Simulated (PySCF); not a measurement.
**C2H5ClO2Si: core binding energies at several levels of theory**

Aim: compute the core binding energies of C2H5ClO2Si (`CC(=O)O[SiH2]Cl`) at several levels, and see how far they spread and what each costs.

The runs use PySCF 2.14.0, with density-fitted response routines of our own; the level of theory stands in each step. All values are computed, except where a source is named. Atoms are numbered from 0 throughout.

## 1. Starting geometry

11 atoms, charge 0, multiplicity 1; geometry from: GFN2-xTB. The atoms were then displaced at random by about 0.01 Å, so the start is not that level's minimum.

Bonds of the start (Å): C0–C1 1.48, C1–O2 1.20, C1–O3 1.36, O3–Si4 1.63, Si4–Cl5 1.99, C0–H6 1.11, C0–H7 1.06, C0–H8 1.11, Si4–H9 1.43, Si4–H10 1.46.

## 2. Relaxing the molecule at PBE0-D3(BJ)/def2-SVP

What the job is given:

```
{"job": {"xc": "PBE0", "basis": "def2-SVP", "d3": "d3bj", "grid": 1, "shake": 0.01, "kind": "geom"}, "charge": 0, "multiplicity": 1}
C     -1.888440     0.101450     0.470070
C     -0.626850     0.349090    -0.270230
O     -0.501350     1.036190    -1.250780
O      0.434420    -0.302080     0.279820
Si     1.947870    -0.259930    -0.311450
Cl     2.876260    -1.438150     0.997930
H     -2.700710     0.676990    -0.015230
H     -2.120490    -0.931400     0.467380
H     -1.797730     0.456960     1.517400
H      1.973680    -0.821210    -1.629820
H      2.441480     1.106270    -0.206380
```

Started as:

```bash
> OMP_NUM_THREADS=1 python probes_run.py task.json out
```

This one command runs all jobs of the session in turn.

Log:

```text
step   0  E = -978.53163217  max force = 0.054073
step   1  E = -978.54089139  max force = 0.010204
step   2  E = -978.54125805  max force = 0.003680
step   3  E = -978.54124229  max force = 0.006115
step   4  E = -978.54141710  max force = 0.002221
step   5  E = -978.54143087  max force = 0.001145
step   6  E = -978.54143238  max force = 0.001436
step   7  E = -978.54143165  max force = 0.001447
step   8  E = -978.54143505  max force = 0.001111
step   9  E = -978.54144061  max force = 0.000576
step  10  E = -978.54144386  max force = 0.000203
optimisation converged
```

Wall time 60 s (1 thread of Arm Neoverse V2, shared host); peak memory 0.5 GiB.

Along the way:

| step | energy from step 0 (eV) | largest force component (eV/Å) |
| --- | --- | --- |
| 0 | 0.0000 | 2.7805 |
| 1 | -0.2520 | 0.5247 |
| 2 | -0.2619 | 0.1892 |
| 3 | -0.2615 | 0.3144 |
| 4 | -0.2663 | 0.1142 |
| 5 | -0.2666 | 0.0589 |
| 6 | -0.2667 | 0.0738 |
| 7 | -0.2667 | 0.0744 |
| 8 | -0.2667 | 0.0571 |
| 9 | -0.2669 | 0.0296 |
| 10 | -0.2670 | 0.0104 |

Distances of close pairs at the start and the end, largest changes first:

| bond | before (Å) | after (Å) | change (Å) |
| --- | --- | --- | --- |
| O3–Si4 | 1.625 | 1.714 | +0.089 |
| Si4–Cl5 | 1.991 | 2.056 | +0.065 |
| Si4–H9 | 1.433 | 1.479 | +0.046 |
| C0–H7 | 1.059 | 1.100 | +0.041 |
| Si4–H10 | 1.456 | 1.479 | +0.023 |
| C1–O3 | 1.361 | 1.339 | -0.022 |
| C0–H6 | 1.107 | 1.095 | -0.012 |
| C0–C1 | 1.484 | 1.494 | +0.010 |

The end geometry stands in the next job.

| at the end point | value |
| --- | --- |
| point group (found at 0.08 Å tolerance) | Cs |
| rotational constants (GHz, main isotopes) | 6.772, 1.114, 0.974 |
| dipole moment (D) | 1.58 |

## 3. X-ray photoelectron lines: SCAN, X2C

What the job is given:

```
{"job": {"kind": "xps"}, "charge": 0, "multiplicity": 1}
C     -1.926187     0.112630     0.486838
C     -0.598747     0.276620    -0.178247
O     -0.376726     0.938565    -1.164554
O      0.388587    -0.398299     0.423764
Si     1.909179    -0.206569    -0.344688
Cl     3.154557    -1.364089     0.810985
H     -2.687293     0.688987    -0.049671
H     -2.196312    -0.953144     0.507456
H     -1.856956     0.447237     1.532167
H      1.878864    -0.774407    -1.710243
H      2.361802     1.199206    -0.257227
```

With the program's defaults for keys left out, this is: delta-SCF UKS SCAN, pcX-2 on the ionised atom, pcseg-1 elsewhere, spin-free X2C.

Log:

```text
ground state, core basis on atom 0 (C), 148 functions
  cycle   1  E = -981.14508593  |g| = 8.81e-01
  cycle   2  E = -980.69346632  |g| = 1.72e+00
  cycle   3  E = -981.26893272  |g| = 3.90e-01
  cycle   4  E = -981.29837617  |g| = 1.00e-01
  cycle   5  E = -981.29980244  |g| = 4.63e-02
  cycle   6  E = -981.30029390  |g| = 6.34e-03
  cycle   7  E = -981.30030364  |g| = 1.55e-03
  cycle   8  E = -981.30030264  |g| = 3.06e-04
  E(ground) = -981.34755854 Eh
hole in C 1s of atom 0
  cycle   1  E = -970.02846510  |g| = 1.50e+00
  cycle   2  E = -969.30261003  |g| = 1.87e+00
  cycle   3  E = -970.44910480  |g| = 5.77e-01
  cycle   4  E = -970.46757886  |g| = 5.37e-01
  cycle   5  E = -970.57352530  |g| = 1.38e-01
  cycle   6  E = -970.57981098  |g| = 5.94e-02
  cycle   7  E = -970.58110117  |g| = 5.98e-03
  cycle   8  E = -970.58112235  |g| = 3.62e-03
  cycle   9  E = -970.58113212  |g| = 1.26e-03
  cycle  10  E = -970.58113407  |g| = 7.33e-04
  cycle  11  E = -970.58113352  |g| = 2.40e-04
  E(ion) = -970.62744952 Eh   <S^2> = 0.7676   hole on atom = 1.000   binding energy = 291.709 eV
ground state, core basis on atom 1 (C), 148 functions
  cycle   1  E = -981.30834243  |g| = 5.93e-02
  cycle   2  E = -981.30831826  |g| = 2.22e-02
  cycle   3  E = -981.30829670  |g| = 2.53e-02
  cycle   4  E = -981.30842569  |g| = 1.04e-02
  cycle   5  E = -981.30844389  |g| = 1.39e-03
  cycle   6  E = -981.30844452  |g| = 5.22e-04
  cycle   7  E = -981.30844526  |g| = 3.98e-05
  E(ground) = -981.35574005 Eh
hole in C 1s of atom 1
  cycle   1  E = -969.91342293  |g| = 1.51e+00
  cycle   2  E = -965.82380398  |g| = 3.07e+00
  cycle   3  E = -970.17985230  |g| = 6.79e-01
  cycle   4  E = -969.90437652  |g| = 8.76e-01
  cycle   5  E = -970.41100655  |g| = 3.13e-01
  cycle   6  E = -970.43694418  |g| = 2.21e-01
  cycle   7  E = -970.45887279  |g| = 5.76e-02
  cycle   8  E = -970.46049619  |g| = 1.35e-02
  cycle   9  E = -970.46058794  |g| = 6.53e-03
  cycle  10  E = -970.46061312  |g| = 1.61e-03
  cycle  11  E = -970.46061574  |g| = 8.27e-04
  cycle  12  E = -970.46061674  |g| = 5.42e-04
  cycle  13  E = -970.46061787  |g| = 3.58e-04
  E(ion) = -970.50604762 Eh   <S^2> = 0.7934   hole on atom = 1.000   binding energy = 295.235 eV
ground state, core basis on atom 2 (O), 148 functions
  cycle   1  E = -981.32836359  |g| = 1.00e-01
  cycle   2  E = -981.32647467  |g| = 1.09e-01
  cycle   3  E = -981.32747510  |g| = 8.06e-02
  cycle   4  E = -981.32867457  |g| = 7.96e-03
  cycle   5  E = -981.32869376  |g| = 1.35e-03
  cycle   6  E = -981.32869262  |g| = 4.83e-04
  E(ground) = -981.37344287 Eh
hole in O 1s of atom 2
  cycle   1  E = -960.71922278  |g| = 2.22e+00
  cycle   2  E = -958.73463209  |g| = 2.48e+00
  cycle   3  E = -961.05251315  |g| = 8.87e-01
  cycle   4  E = -961.51618560  |g| = 3.18e-01
  cycle   5  E = -961.54315850  |g| = 1.24e-01
  cycle   6  E = -961.54781462  |g| = 5.66e-02
  cycle   7  E = -961.54906184  |g| = 2.10e-02
  cycle   8  E = -961.54923933  |g| = 4.57e-03
  cycle   9  E = -961.54925138  |g| = 1.64e-03
  cycle  10  E = -961.54925098  |g| = 4.17e-04
  E(ion) = -961.59504851 Eh   <S^2> = 0.7636   hole on atom = 1.000   binding energy = 538.198 eV
ground state, core basis on atom 3 (O), 148 functions
  cycle   1  E = -981.33109544  |g| = 1.33e-01
  cycle   2  E = -981.32032326  |g| = 2.56e-01
  cycle   3  E = -981.33246120  |g| = 4.78e-02
  cycle   4  E = -981.33288813  |g| = 7.46e-03
  cycle   5  E = -981.33290194  |g| = 2.74e-03
  cycle   6  E = -981.33290396  |g| = 5.88e-04
  cycle   7  E = -981.33290343  |g| = 1.64e-04
  E(ground) = -981.37788409 Eh
hole in O 1s of atom 3
  cycle   1  E = -960.68082249  |g| = 2.23e+00
  cycle   2  E = -959.58256615  |g| = 2.58e+00
  cycle   3  E = -961.14230851  |g| = 9.52e-01
  cycle   4  E = -961.30997487  |g| = 7.21e-01
  cycle   5  E = -961.50633266  |g| = 1.17e-01
  cycle   6  E = -961.51123430  |g| = 5.36e-02
  cycle   7  E = -961.51300000  |g| = 8.59e-03
  cycle   8  E = -961.51303457  |g| = 3.27e-03
  cycle   9  E = -961.51304123  |g| = 9.78e-04
  cycle  10  E = -961.51304177  |g| = 4.01e-04
  E(ion) = -961.55722604 Eh   <S^2> = 0.7634   hole on atom = 1.000   binding energy = 539.348 eV
ground state, core basis on atom 4 (Si), 159 functions
  cycle   1  E = -981.40086560  |g| = 3.05e-01
  cycle   2  E = -981.39593515  |g| = 1.95e-01
  cycle   3  E = -981.39313944  |g| = 2.23e-01
  cycle   4  E = -981.40212982  |g| = 5.60e-02
  cycle   5  E = -981.40272642  |g| = 1.05e-02
  cycle   6  E = -981.40274715  |g| = 1.91e-03
  cycle   7  E = -981.40274796  |g| = 4.44e-04
  E(ground) = -981.40917142 Eh
hole in Si 1s of atom 4
  cycle   1  E = -912.40400903  |g| = 4.35e+00
  cycle   2  E = -911.76639246  |g| = 2.48e+00
  cycle   3  E = -912.33084293  |g| = 1.42e+00
  cycle   4  E = -913.28453174  |g| = 6.61e-01
  cycle   5  E = -913.35323273  |g| = 5.01e-01
  cycle   6  E = -913.45534670  |g| = 6.30e-02
  cycle   7  E = -913.45715344  |g| = 2.47e-02
  cycle   8  E = -913.45742946  |g| = 1.37e-02
  cycle   9  E = -913.45751052  |g| = 2.77e-03
  cycle  10  E = -913.45751413  |g| = 1.07e-03
  cycle  11  E = -913.45751396  |g| = 3.65e-04
  E(ion) = -913.46915058 Eh   <S^2> = 0.7524   hole on atom = 1.000   binding energy = 1848.742 eV
hole in Si 2p of atom 4
  cycle   1  E = -977.07085459  |g| = 1.24e+00
  cycle   2  E = -976.59106543  |g| = 1.39e+00
  cycle   3  E = -977.24446312  |g| = 5.28e-01
  cycle   4  E = -977.36995513  |g| = 2.45e-01
  cycle   5  E = -977.38248404  |g| = 1.59e-01
  cycle   6  E = -977.39314066  |g| = 2.31e-02
  cycle   7  E = -977.39335100  |g| = 1.17e-02
  cycle   8  E = -977.39339915  |g| = 3.60e-03
  cycle   9  E = -977.39340671  |g| = 1.10e-03
  cycle  10  E = -977.39340431  |g| = 3.19e-04
  E(ion) = -977.40838876 Eh   <S^2> = 0.7521   hole on atom = 1.003   binding energy = 108.867 eV
  2p3/2 = 108.715 eV   2p1/2 = 109.345 eV
ground state, core basis on atom 5 (Cl), 159 functions
  cycle   1  E = -981.48585154  |g| = 4.85e-01
  cycle   2  E = -981.48591363  |g| = 5.11e-02
  cycle   3  E = -981.48568913  |g| = 5.34e-02
  cycle   4  E = -981.48631747  |g| = 1.56e-02
  cycle   5  E = -981.48634701  |g| = 8.25e-03
  cycle   6  E = -981.48635910  |g| = 1.70e-03
  cycle   7  E = -981.48635858  |g| = 3.42e-04
  E(ground) = -981.51700829 Eh
hole in Cl 1s of atom 5
  cycle   1  E = -876.28267900  |g| = 5.47e+00
  cycle   2  E = -875.19151325  |g| = 2.53e+00
  cycle   3  E = -870.67523729  |g| = 3.20e+00
  cycle   4  E = -877.23594807  |g| = 8.06e-01
  cycle   5  E = -877.20640870  |g| = 8.84e-01
  cycle   6  E = -877.50715079  |g| = 1.76e-01
  cycle   7  E = -877.51685516  |g| = 9.86e-02
  cycle   8  E = -877.52045431  |g| = 3.03e-02
  cycle   9  E = -877.52077701  |g| = 1.12e-02
  cycle  10  E = -877.52083641  |g| = 1.47e-03
  cycle  11  E = -877.52083776  |g| = 6.58e-04
  cycle  12  E = -877.52083840  |g| = 2.18e-04
  E(ion) = -877.55950396 Eh   <S^2> = 0.7521   hole on atom = 1.000   binding energy = 2828.828 eV
hole in Cl 2p of atom 5
  cycle   1  E = -973.41813948  |g| = 1.70e+00
  cycle   2  E = -972.03601959  |g| = 1.81e+00
  cycle   3  E = -973.22591174  |g| = 1.18e+00
  cycle   4  E = -973.82986624  |g| = 2.95e-01
  cycle   5  E = -973.83773857  |g| = 3.16e-01
  cycle   6  E = -973.87534775  |g| = 4.67e-02
  cycle   7  E = -973.87624553  |g| = 1.64e-02
  cycle   8  E = -973.87633968  |g| = 7.22e-03
  cycle   9  E = -973.87636343  |g| = 1.48e-03
  cycle  10  E = -973.87636445  |g| = 5.88e-04
  cycle  11  E = -973.87636467  |g| = 1.28e-04
  E(ion) = -973.91606541 Eh   <S^2> = 0.7520   hole on atom = 1.001   binding energy = 206.832 eV
  2p3/2 = 206.244 eV   2p1/2 = 207.898 eV
```

It took 50 s on 1 thread of Arm Neoverse V2, shared host; peak memory 0.54 GiB.

Binding energies by hole, beside the orbital energy of the ground state; the difference holds orbital relaxation and, for a density functional, its self-interaction error:

| hole | stands for | environment | ΔSCF (eV; 2p as the shell's mean) | −ε (eV) | ⟨S²⟩ |
| --- | --- | --- | --- | --- | --- |
| C1s on C0 | C0 | methyl carbon α to a carbonyl | 291.71 | 274.4 | 0.768 |
| C1s on C1 | C1 | carbonyl carbon | 295.24 | 277.7 | 0.793 |
| O1s on O2 | O2 | carbonyl oxygen | 538.20 | 516.8 | 0.764 |
| O1s on O3 | O3 | oxygen bonded to C, Si | 539.35 | 517.9 | 0.763 |
| Si1s on Si4 | Si4 | silicon bonded to Cl, O, 2 H | 1848.74 | 1795.3 | 0.752 |
| Si2p on Si4 | Si4 | silicon bonded to Cl, O, 2 H | 108.92 | 98.0 | 0.752 |
| Cl1s on Cl5 | Cl5 | chlorine bonded to Si | 2828.83 | 2763.7 | 0.752 |
| Cl2p on Cl5 | Cl5 | chlorine bonded to Si | 206.80 | 193.5 | 0.752 |

With the spin-orbit splitting: Si4 2p3/2 108.72, 2p1/2 109.34 eV; Cl5 2p3/2 206.24, 2p1/2 207.90 eV. The table gives each 2p level as the mean over the whole 2p shell (two parts 2p3/2, one part 2p1/2), which differs a little from the single hole in the log.

## 4. Core-electron binding energies: B3LYP, X2C

Same as in step 3 but for these lines:

```diff
@@ -1,2 +1,2 @@
-{"job": {"kind": "xps"}, "charge": 0, "multiplicity": 1}
+{"job": {"kind": "xps", "xc": "B3LYP"}, "charge": 0, "multiplicity": 1}
 C     -1.926187     0.112630     0.486838
```

Method: delta-SCF UKS B3LYP, pcX-2 on the ionised atom, pcseg-1 elsewhere, spin-free X2C.

Log:

```text
ground state, core basis on atom 0 (C), 148 functions
  cycle   1  E = -981.21407564  |g| = 9.49e-01
  cycle   2  E = -980.82317787  |g| = 1.71e+00
  cycle   3  E = -981.37497798  |g| = 3.01e-01
  cycle   4  E = -981.39190684  |g| = 8.56e-02
  cycle   5  E = -981.39300463  |g| = 3.27e-02
  cycle   6  E = -981.39324911  |g| = 3.33e-03
  cycle   7  E = -981.39325064  |g| = 6.76e-04
  cycle   8  E = -981.39324958  |g| = 1.81e-04
  E(ground) = -981.39228141 Eh
hole in C 1s of atom 0
  cycle   1  E = -970.12517060  |g| = 1.51e+00
  cycle   2  E = -969.62232937  |g| = 1.73e+00
  cycle   3  E = -970.59491154  |g| = 4.43e-01
  cycle   4  E = -970.60900961  |g| = 4.03e-01
  cycle   5  E = -970.66774696  |g| = 7.36e-02
  cycle   6  E = -970.66953248  |g| = 3.00e-02
  cycle   7  E = -970.66986217  |g| = 3.85e-03
  cycle   8  E = -970.66987085  |g| = 1.40e-03
  cycle   9  E = -970.66987346  |g| = 4.83e-04
  E(ion) = -970.66884023 Eh   <S^2> = 0.7593   hole on atom = 1.000   binding energy = 291.800 eV
ground state, core basis on atom 1 (C), 148 functions
  cycle   1  E = -981.40055644  |g| = 4.97e-02
  cycle   2  E = -981.40036103  |g| = 4.39e-02
  cycle   3  E = -981.40061158  |g| = 2.55e-02
  cycle   4  E = -981.40071265  |g| = 9.69e-03
  cycle   5  E = -981.40073117  |g| = 1.66e-03
  cycle   6  E = -981.40073205  |g| = 2.25e-04
  E(ground) = -981.39993142 Eh
hole in C 1s of atom 1
  cycle   1  E = -970.00736451  |g| = 1.51e+00
  cycle   2  E = -967.07070348  |g| = 2.68e+00
  cycle   3  E = -970.30851271  |g| = 6.17e-01
  cycle   4  E = -970.43398145  |g| = 5.38e-01
  cycle   5  E = -970.51070518  |g| = 2.99e-01
  cycle   6  E = -970.54240786  |g| = 9.42e-02
  cycle   7  E = -970.54578837  |g| = 1.91e-02
  cycle   8  E = -970.54594072  |g| = 6.06e-03
  cycle   9  E = -970.54597217  |g| = 2.23e-03
  cycle  10  E = -970.54598293  |g| = 1.39e-03
  cycle  11  E = -970.54598952  |g| = 5.55e-04
  cycle  12  E = -970.54599202  |g| = 3.07e-04
  E(ion) = -970.54512870 Eh   <S^2> = 0.7705   hole on atom = 1.000   binding energy = 295.374 eV
ground state, core basis on atom 2 (O), 148 functions
  cycle   1  E = -981.42032516  |g| = 7.27e-02
  cycle   2  E = -981.41946137  |g| = 7.89e-02
  cycle   3  E = -981.42020208  |g| = 4.41e-02
  cycle   4  E = -981.42054015  |g| = 6.31e-03
  cycle   5  E = -981.42054801  |g| = 5.21e-04
  cycle   6  E = -981.42054794  |g| = 1.54e-04
  E(ground) = -981.41969430 Eh
hole in O 1s of atom 2
  cycle   1  E = -960.82319077  |g| = 2.23e+00
  cycle   2  E = -960.28635627  |g| = 2.27e+00
  cycle   3  E = -961.53507763  |g| = 5.44e-01
  cycle   4  E = -961.54938469  |g| = 5.10e-01
  cycle   5  E = -961.64625796  |g| = 6.44e-02
  cycle   6  E = -961.64792683  |g| = 2.44e-02
  cycle   7  E = -961.64826730  |g| = 3.49e-03
  cycle   8  E = -961.64827289  |g| = 1.12e-03
  cycle   9  E = -961.64827373  |g| = 3.18e-04
  E(ion) = -961.64734758 Eh   <S^2> = 0.7577   hole on atom = 1.000   binding energy = 538.033 eV
ground state, core basis on atom 3 (O), 148 functions
  cycle   1  E = -981.42349628  |g| = 8.09e-02
  cycle   2  E = -981.42168976  |g| = 1.12e-01
  cycle   3  E = -981.42374781  |g| = 3.66e-02
  cycle   4  E = -981.42398618  |g| = 5.59e-03
  cycle   5  E = -981.42399405  |g| = 1.58e-03
  cycle   6  E = -981.42399421  |g| = 2.64e-04
  E(ground) = -981.42338544 Eh
hole in O 1s of atom 3
  cycle   1  E = -960.78670655  |g| = 2.24e+00
  cycle   2  E = -959.99011653  |g| = 2.45e+00
  cycle   3  E = -961.38821484  |g| = 7.68e-01
  cycle   4  E = -961.47618223  |g| = 6.05e-01
  cycle   5  E = -961.61064521  |g| = 7.00e-02
  cycle   6  E = -961.61236891  |g| = 2.85e-02
  cycle   7  E = -961.61283529  |g| = 3.94e-03
  cycle   8  E = -961.61284193  |g| = 1.44e-03
  cycle   9  E = -961.61284363  |g| = 3.02e-04
  E(ion) = -961.61214764 Eh   <S^2> = 0.7573   hole on atom = 1.000   binding energy = 539.091 eV
ground state, core basis on atom 4 (Si), 159 functions
  cycle   1  E = -981.46701532  |g| = 1.78e-01
  cycle   2  E = -981.46579977  |g| = 1.14e-01
  cycle   3  E = -981.46628433  |g| = 9.59e-02
  cycle   4  E = -981.46786298  |g| = 2.55e-02
  cycle   5  E = -981.46797913  |g| = 6.44e-03
  cycle   6  E = -981.46798806  |g| = 9.10e-04
  cycle   7  E = -981.46798674  |g| = 1.01e-04
  E(ground) = -981.46774321 Eh
hole in Si 1s of atom 4
  cycle   1  E = -912.50643803  |g| = 4.39e+00
  cycle   2  E = -912.47033762  |g| = 2.21e+00
  cycle   3  E = -913.09290112  |g| = 9.27e-01
  cycle   4  E = -913.51297835  |g| = 3.71e-01
  cycle   5  E = -913.55383972  |g| = 2.48e-01
  cycle   6  E = -913.57669810  |g| = 4.13e-02
  cycle   7  E = -913.57737666  |g| = 1.47e-02
  cycle   8  E = -913.57745462  |g| = 4.59e-03
  cycle   9  E = -913.57746517  |g| = 8.97e-04
  cycle  10  E = -913.57746512  |g| = 2.82e-04
  E(ion) = -913.57723000 Eh   <S^2> = 0.7518   hole on atom = 1.000   binding energy = 1847.395 eV
hole in Si 2p of atom 4
  cycle   1  E = -977.14316547  |g| = 1.23e+00
  cycle   2  E = -976.95116043  |g| = 1.18e+00
  cycle   3  E = -977.40043434  |g| = 3.47e-01
  cycle   4  E = -977.46301422  |g| = 1.11e-01
  cycle   5  E = -977.46481797  |g| = 9.10e-02
  cycle   6  E = -977.46801173  |g| = 1.38e-02
  cycle   7  E = -977.46809011  |g| = 4.64e-03
  cycle   8  E = -977.46809863  |g| = 8.73e-04
  cycle   9  E = -977.46809919  |g| = 3.57e-04
  E(ion) = -977.46784886 Eh   <S^2> = 0.7522   hole on atom = 1.003   binding energy = 108.843 eV
  2p3/2 = 108.700 eV   2p1/2 = 109.327 eV
ground state, core basis on atom 5 (Cl), 159 functions
  cycle   1  E = -981.57761461  |g| = 2.63e-01
  cycle   2  E = -981.57777065  |g| = 4.37e-02
  cycle   3  E = -981.57779493  |g| = 3.29e-02
  cycle   4  E = -981.57798153  |g| = 1.26e-02
  cycle   5  E = -981.57800721  |g| = 4.11e-03
  cycle   6  E = -981.57800985  |g| = 9.58e-04
  cycle   7  E = -981.57801039  |g| = 1.21e-04
  E(ground) = -981.57726498 Eh
hole in Cl 1s of atom 5
  cycle   1  E = -876.46725270  |g| = 5.52e+00
  cycle   2  E = -877.13323906  |g| = 2.06e+00
  cycle   3  E = -877.60350609  |g| = 5.51e-01
  cycle   4  E = -877.67673929  |g| = 2.90e-01
  cycle   5  E = -877.70195406  |g| = 1.47e-01
  cycle   6  E = -877.71002462  |g| = 1.73e-02
  cycle   7  E = -877.71013094  |g| = 7.36e-03
  cycle   8  E = -877.71014971  |g| = 2.39e-03
  cycle   9  E = -877.71015225  |g| = 2.23e-04
  E(ion) = -877.70938629 Eh   <S^2> = 0.7511   hole on atom = 1.000   binding energy = 2826.389 eV
hole in Cl 2p of atom 5
  cycle   1  E = -973.53315289  |g| = 1.66e+00
  cycle   2  E = -973.69208226  |g| = 1.12e+00
  cycle   3  E = -973.98156058  |g| = 1.40e-01
  cycle   4  E = -973.97912841  |g| = 1.71e-01
  cycle   5  E = -973.98986536  |g| = 3.42e-02
  cycle   6  E = -973.99032854  |g| = 8.63e-03
  cycle   7  E = -973.99035788  |g| = 2.09e-03
  cycle   8  E = -973.99036002  |g| = 6.35e-04
  cycle   9  E = -973.99035922  |g| = 1.38e-04
  E(ion) = -973.98967368 Eh   <S^2> = 0.7519   hole on atom = 1.001   binding energy = 206.469 eV
  2p3/2 = 205.822 eV   2p1/2 = 207.472 eV
```

Wall time 67 s (1 thread of Arm Neoverse V2, shared host); peak memory 0.68 GiB.

The holes in one table. −ε is the ground-state orbital energy:

| hole | stands for | environment | ΔSCF (eV; 2p as the shell's mean) | −ε (eV) | ⟨S²⟩ |
| --- | --- | --- | --- | --- | --- |
| C1s on C0 | C0 | methyl carbon α to a carbonyl | 291.80 | 277.7 | 0.759 |
| C1s on C1 | C1 | carbonyl carbon | 295.37 | 281.1 | 0.770 |
| O1s on O2 | O2 | carbonyl oxygen | 538.03 | 521.1 | 0.758 |
| O1s on O3 | O3 | oxygen bonded to C, Si | 539.09 | 522.2 | 0.757 |
| Si1s on Si4 | Si4 | silicon bonded to Cl, O, 2 H | 1847.39 | 1804.9 | 0.752 |
| Si2p on Si4 | Si4 | silicon bonded to Cl, O, 2 H | 108.91 | 100.6 | 0.752 |
| Cl1s on Cl5 | Cl5 | chlorine bonded to Si | 2826.39 | 2772.1 | 0.751 |
| Cl2p on Cl5 | Cl5 | chlorine bonded to Si | 206.37 | 196.3 | 0.752 |

With the spin-orbit splitting: Si4 2p3/2 108.70, 2p1/2 109.33 eV; Cl5 2p3/2 205.82, 2p1/2 207.47 eV. The table gives each 2p level as the mean over the whole 2p shell (two parts 2p3/2, one part 2p1/2), which differs a little from the single hole in the log.

(Part 1 of 4 ends here.)
